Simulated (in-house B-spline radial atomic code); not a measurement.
**Cn⁸⁵⁺: excited configurations**

Wanted: excitation energies of Cn⁸⁵⁺ as differences of total energies (ΔSCF).

Program: in-house B-spline radial atomic code version 1. Level of theory: Dirac-Hartree-Fock, average of configuration, Fermi nucleus, basis-set limit. These are calculated values, not measurements, unless marked.

## Step 1: Starting point

| Item | Value |
| --- | --- |
| element | copernicium (Z = 112) |
| charge | +85 |
| electrons | 27 |
| configuration | [Ar] 3d9 |
| Hamiltonian | Dirac-Coulomb |
| nucleus | Fermi, rms radius 6.072 fm |

The outer shells:

[Ar] 3d9
```
[Ar] core
3d [↑↓][↑↓][↑↓][↑↓][↑ ]
```

The boxes draw the filling by Hund's rule, which heavy ions in jj coupling don't follow; these runs average over all states of the configuration.

The configuration is taken from the isoelectronic series, and need not be the lowest at this charge.

Settings of the run:

```ini
Z = 112
electrons = 27.0
configuration = [Ar] 3d9
hamiltonian = dirac
method = hf
spin_polarised = False
nucleus = fermi
rms_radius = 6.071585889341805
mass_number = 285
atomic_mass = 285.177227
speed_of_light = 137.035999084
```

This reference run was done before. Its total energy is -39236.027563 hartree, and its levels are (the highest eight at most):

| orbital | occupation | energy (eV) | <r> (bohr) |
| --- | --- | --- | --- |
| 2s1/2 | 2 | -46048.6 | 0.04015 |
| 2p1/2 | 2 | -45033.1 | 0.03116 |
| 2p3/2 | 4 | -34105.6 | 0.04439 |
| 3s1/2 | 2 | -16918.0 | 0.1046 |
| 3p1/2 | 2 | -16455.8 | 0.09651 |
| 3p3/2 | 4 | -13657.3 | 0.1181 |
| 3d3/2 | 3.6 | -12996.0 | 0.1004 |
| 3d5/2 | 5.4 | -12507.1 | 0.1063 |

## Step 2: Run with [Ne] 3s2 3p5 3d9 4s1

Settings: those of step 1 with these lines changed.

```diff
@@ -2,3 +2,3 @@
 electrons = 27.0
-configuration = [Ar] 3d9
+configuration = [Ne] 3s2 3p5 3d9 4s1
 hamiltonian = dirac
```

Main fields of the result record, rounded:

```text
status: converged
scf [iteration, energy, orbital gradient]:
  - [1, -38903.9908569, 19.9]
  - [2, -39010.950126, 1.2]
  - [3, -39011.5460493, 0.551]
  - [4, -39011.671121, 0.253]
  - [5, -39011.7040227, 0.0226]
  - [6, -39011.7042637, 6.1e-05]
  - [7, -39011.7042637, 7.88e-07]
energy [hartree]: {"total": -39011.7042637, "kinetic": 58315.7726535, "nuclear": -101459.427177, "coulomb": 4525.35769823, "exact_exchange": -393.407438159}
breit [hartree]: {"gaunt": 77.77604, "retardation": -7.299674, "frequency_dependence": -2.352927}
qed [hartree]: {"uehling": -30.65551, "wichmann_kroll": 1.935094}
recoil [hartree]: 0.04095488
orbitals [hartree, bohr; first row names the columns]:
  - ["name", "occ", "eps", "<r>"]
  - ["1s1/2", 2.0, -7331.1099, 0.0098191]
  - ["2s1/2", 2.0, -1696.6028, 0.040125]
  - ["2p1/2", 2.0, -1659.3202, 0.03117]
  - ["2p3/2", 4.0, -1257.3754, 0.044404]
  - ["3s1/2", 2.0, -623.94313, 0.10436]
  - ["3p1/2", 1.6667, -607.44269, 0.096296]
  - ["3p3/2", 3.3333, -504.25237, 0.11775]
  - ["3d3/2", 3.6, -480.08476, 0.1001]
  - ["3d5/2", 5.4, -462.03841, 0.10597]
  - ["4s1/2", 1.0, -311.74237, 0.20628]
sum_r [bohr^k]: {"-1": 906.7697, "1": 2.240477, "2": 0.2742806}
energy_minus_base [hartree]: 224.323299
```

It took 0.39 s on 1 thread, shared host.

energy_minus_base is the energy less that of the reference run.

## Step 3: [Ar] 3d8 5d1

Settings: those of step 2 with these lines changed.

```diff
@@ -2,3 +2,3 @@
 electrons = 27.0
-configuration = [Ne] 3s2 3p5 3d9 4s1
+configuration = [Ar] 3d8 5d1
 hamiltonian = dirac
```

Result record:

```text
status: converged
scf [iteration, energy, orbital gradient]:
  - [1, -38823.6481472, 15.3]
  - [2, -38927.7371124, 0.936]
  - [3, -38928.2791481, 0.43]
  - [4, -38928.3937399, 0.198]
  - [5, -38928.4241717, 0.0164]
  - [6, -38928.4243781, 3.88e-05]
  - [7, -38928.4243781, 4.96e-07]
energy [hartree]: {"total": -38928.4243781, "kinetic": 58236.8260273, "nuclear": -101238.789383, "coulomb": 4468.03327034, "exact_exchange": -394.494292345}
breit [hartree]: {"gaunt": 78.10972, "retardation": -7.340244, "frequency_dependence": -2.426145}
qed [hartree]: {"uehling": -30.51484, "wichmann_kroll": 1.928505}
recoil [hartree]: 0.04051163
orbitals [hartree, bohr; first row names the columns]:
  - ["name", "occ", "eps", "<r>"]
  - ["1s1/2", 2.0, -7332.4688, 0.0098201]
  - ["2s1/2", 2.0, -1698.9244, 0.040133]
  - ["2p1/2", 2.0, -1661.695, 0.031153]
  - ["2p3/2", 4.0, -1259.8952, 0.044365]
  - ["3s1/2", 2.0, -626.37606, 0.10432]
  - ["3p1/2", 2.0, -609.54705, 0.096257]
  - ["3p3/2", 4.0, -506.08194, 0.11767]
  - ["3d3/2", 3.2, -482.61166, 0.099972]
  - ["3d5/2", 4.8, -464.48393, 0.10583]
  - ["5d3/2", 0.4, -161.10903, 0.3646]
  - ["5d5/2", 0.6, -157.71717, 0.37345]
sum_r [bohr^k]: {"-1": 904.7945, "1": 2.409336, "2": 0.3832297}
energy_minus_base [hartree]: 307.603185
```

Run time: 0.5 s. Hardware: 1 thread, shared host.

Radial density 4πr²n(r) and radial functions P(r) = rR(r):

| r (bohr) | 4πr²n | 3d5/2 | 5d5/2 |
| --- | --- | --- | --- |
| 0.000981 | 71.37 | 0.0001 | 0.0001 |
| 0.00143 | 101.3 | 0.0004 | 0.0002 |
| 0.00209 | 136.8 | 0.0012 | 0.0007 |
| 0.00306 | 172.3 | 0.0035 | 0.0019 |
| 0.00446 | 196.7 | 0.0098 | 0.0055 |
| 0.00652 | 198.8 | 0.0271 | 0.0151 |
| 0.00952 | 179.0 | 0.0727 | 0.0404 |
| 0.0139 | 164.1 | 0.1858 | 0.1024 |
| 0.0203 | 186.0 | 0.4433 | 0.2407 |
| 0.0296 | 215.4 | 0.9549 | 0.5017 |
| 0.0433 | 184.4 | 1.7964 | 0.8746 |
| 0.0632 | 152.8 | 2.7540 | 1.0990 |
| 0.0923 | 173.1 | 3.1753 | 0.5983 |
| 0.135 | 105.4 | 2.4304 | -0.7814 |
| 0.197 | 19.10 | 1.0351 | -1.2602 |
| 0.287 | 1.256 | 0.1891 | 0.7838 |
| 0.420 | 3.867 | 0.0096 | 1.9756 |
| 0.613 | 0.3993 | 0.0001 | 0.6560 |
| 0.895 | 0.001117 | 0.0000 | 0.0357 |
| 1.31 | 2.300e-08 | 0.0000 | 0.0002 |

On the record's full grid the radial density has clear maxima near r = 0.0054, 0.030, 0.092, 0.42 bohr.

## Step 4: [Ne] 3s2 3p5 3d9 4p1

Settings: those of step 3 with these lines changed.

```diff
@@ -2,3 +2,3 @@
 electrons = 27.0
-configuration = [Ar] 3d8 5d1
+configuration = [Ne] 3s2 3p5 3d9 4p1
 hamiltonian = dirac
```

Result record:

```text
status: converged
scf [iteration, energy, orbital gradient]:
  - [1, -38871.6167987, 20.2]
  - [2, -38978.5936526, 1.28]
  - [3, -38979.2065098, 0.586]
  - [4, -38979.334803, 0.268]
  - [5, -38979.3684308, 0.0238]
  - [6, -38979.3686844, 6.36e-05]
  - [7, -38979.3686844, 7.81e-07]
energy [hartree]: {"total": -38979.3686844, "kinetic": 58195.7355945, "nuclear": -101301.535872, "coulomb": 4519.30889783, "exact_exchange": -392.87730478}
breit [hartree]: {"gaunt": 77.80557, "retardation": -7.312141, "frequency_dependence": -2.387287}
qed [hartree]: {"uehling": -30.47517, "wichmann_kroll": 1.925353}
recoil [hartree]: 0.04062096
orbitals [hartree, bohr; first row names the columns]:
  - ["name", "occ", "eps", "<r>"]
  - ["1s1/2", 2.0, -7331.3348, 0.0098192]
  - ["2s1/2", 2.0, -1696.7096, 0.040129]
  - ["2p1/2", 2.0, -1659.5836, 0.031168]
  - ["2p3/2", 4.0, -1257.6125, 0.044403]
  - ["3s1/2", 2.0, -624.01935, 0.10437]
  - ["3p1/2", 1.6667, -607.70964, 0.096277]
  - ["3p3/2", 3.3333, -504.483, 0.1177]
  - ["3d3/2", 3.6, -480.31276, 0.1001]
  - ["3d5/2", 5.4, -462.25989, 0.10596]
  - ["4p1/2", 0.33333, -304.36601, 0.20006]
  - ["4p3/2", 0.66667, -266.92271, 0.23015]
sum_r [bohr^k]: {"-1": 905.3539, "1": 2.25406, "2": 0.2814104}
energy_minus_base [hartree]: 256.658878
```

Wall time 0.46 s (1 thread, shared host).

## Step 5: Configuration [Ne] 3s2 3p5 3d9 7d1

Settings: those of step 4 with these lines changed.

```diff
@@ -2,3 +2,3 @@
 electrons = 27.0
-configuration = [Ne] 3s2 3p5 3d9 4p1
+configuration = [Ne] 3s2 3p5 3d9 7d1
 hamiltonian = dirac
```

Result record:

```text
status: converged
scf [iteration, energy, orbital gradient]:
  - [1, -38670.2908545, 20.0]
  - [2, -38778.8364271, 1.18]
  - [3, -38779.4201415, 0.538]
  - [4, -38779.5431955, 0.245]
  - [5, -38779.5757492, 0.0224]
  - [6, -38779.5759774, 6.57e-05]
  - [7, -38779.5759774, 6.9e-07]
energy [hartree]: {"total": -38779.5759774, "kinetic": 57933.5289314, "nuclear": -100746.732785, "coulomb": 4424.81481481, "exact_exchange": -391.186938917}
breit [hartree]: {"gaunt": 77.31832, "retardation": -7.240426, "frequency_dependence": -2.361921}
qed [hartree]: {"uehling": -30.45599, "wichmann_kroll": 1.923764}
recoil [hartree]: 0.04060936
orbitals [hartree, bohr; first row names the columns]:
  - ["name", "occ", "eps", "<r>"]
  - ["1s1/2", 2.0, -7335.9921, 0.0098188]
  - ["2s1/2", 2.0, -1700.6659, 0.040121]
  - ["2p1/2", 2.0, -1663.6582, 0.031162]
  - ["2p3/2", 4.0, -1261.4752, 0.044392]
  - ["3s1/2", 2.0, -627.27865, 0.10431]
  - ["3p1/2", 1.6667, -611.0045, 0.096226]
  - ["3p3/2", 3.3333, -507.61375, 0.1176]
  - ["3d3/2", 3.6, -483.62244, 0.099988]
  - ["3d5/2", 5.4, -465.52389, 0.10584]
  - ["7d3/2", 0.4, -80.323569, 0.76695]
  - ["7d5/2", 0.6, -79.119425, 0.77931]
sum_r [bohr^k]: {"-1": 900.3999, "1": 2.806659, "2": 0.9006436}
energy_minus_base [hartree]: 456.451585
```

It took 0.47 s on 1 thread, shared host.

## Step 6: [Ar] 3d8 7d1

Settings: those of step 5 with these lines changed.

```diff
@@ -2,3 +2,3 @@
 electrons = 27.0
-configuration = [Ne] 3s2 3p5 3d9 7d1
+configuration = [Ar] 3d8 7d1
 hamiltonian = dirac
```

Result record:

```text
status: converged
scf [iteration, energy, orbital gradient]:
  - [1, -38743.8792808, 15.3]
  - [2, -38848.331777, 0.932]
  - [3, -38848.8289243, 0.431]
  - [4, -38848.9347631, 0.199]
  - [5, -38848.9631548, 0.0157]
  - [6, -38848.9633309, 4.18e-05]
  - [7, -38848.9633309, 5.06e-07]
energy [hartree]: {"total": -38848.9633309, "kinetic": 58153.723034, "nuclear": -101032.998227, "coulomb": 4424.37785463, "exact_exchange": -394.065992228}
breit [hartree]: {"gaunt": 78.0239, "retardation": -7.322857, "frequency_dependence": -2.425785}
qed [hartree]: {"uehling": -30.51609, "wichmann_kroll": 1.928582}
recoil [hartree]: 0.04046296
orbitals [hartree, bohr; first row names the columns]:
  - ["name", "occ", "eps", "<r>"]
  - ["1s1/2", 2.0, -7334.3169, 0.0098201]
  - ["2s1/2", 2.0, -1700.719, 0.040131]
  - ["2p1/2", 2.0, -1663.5091, 0.031152]
  - ["2p3/2", 4.0, -1261.6731, 0.044362]
  - ["3s1/2", 2.0, -627.95963, 0.10429]
  - ["3p1/2", 2.0, -611.15433, 0.096231]
  - ["3p3/2", 4.0, -507.62386, 0.11763]
  - ["3d3/2", 3.2, -484.20431, 0.099936]
  - ["3d5/2", 4.8, -466.05848, 0.1058]
  - ["7d3/2", 0.4, -80.332523, 0.76686]
  - ["7d5/2", 0.6, -79.129947, 0.7792]
sum_r [bohr^k]: {"-1": 902.9571, "1": 2.813102, "2": 0.9023034}
energy_minus_base [hartree]: 387.064232
```

Wall time 0.43 s (1 thread, shared host).

## Step 7: All configurations in order

| net move | configuration | energy above the reference (eV) | largest <r> (bohr) |
| --- | --- | --- | --- |
| 3p → 4s | [Ne] 3s2 3p5 3d9 4s1 | 6104.15 | 0.206 |
| 3p → 4p | [Ne] 3s2 3p5 3d9 4p1 | 6984.04 | 0.230 |
| 3d → 5d | [Ar] 3d8 5d1 | 8370.31 | 0.373 |
| 3d → 7d | [Ar] 3d8 7d1 | 10532.6 | 0.779 |
| 3p → 7d | [Ne] 3s2 3p5 3d9 7d1 | 12420.7 | 0.779 |

Quantum defects of the promoted electron, δ = n − ζ/√(−2ε) with ζ = 86 and ε its orbital energy in hartree:

| promotion | δ |
| --- | --- |
| 3p → 4s | 0.556 |
| 3p → 4p | 0.362 |
| 3d → 5d | 0.178 |
| 3d → 7d | 0.185 |
| 3p → 7d | 0.184 |

What this shows: The lowest of them is 3p → 4s at 6104.15 eV and the highest 3p → 7d at 12420.7 eV. Of those tabulated, the defect is largest for 4s (0.56) and least for 5d (0.18); at this charge much of the defect is relativistic. Two partly filled shells share a symmetry and can mix in the average, which may lower the energy, for: 3p → 4p; 3d → 5d; 3d → 7d; 3p → 7d. These are averages over configurations, without correlation, not spectroscopic levels.
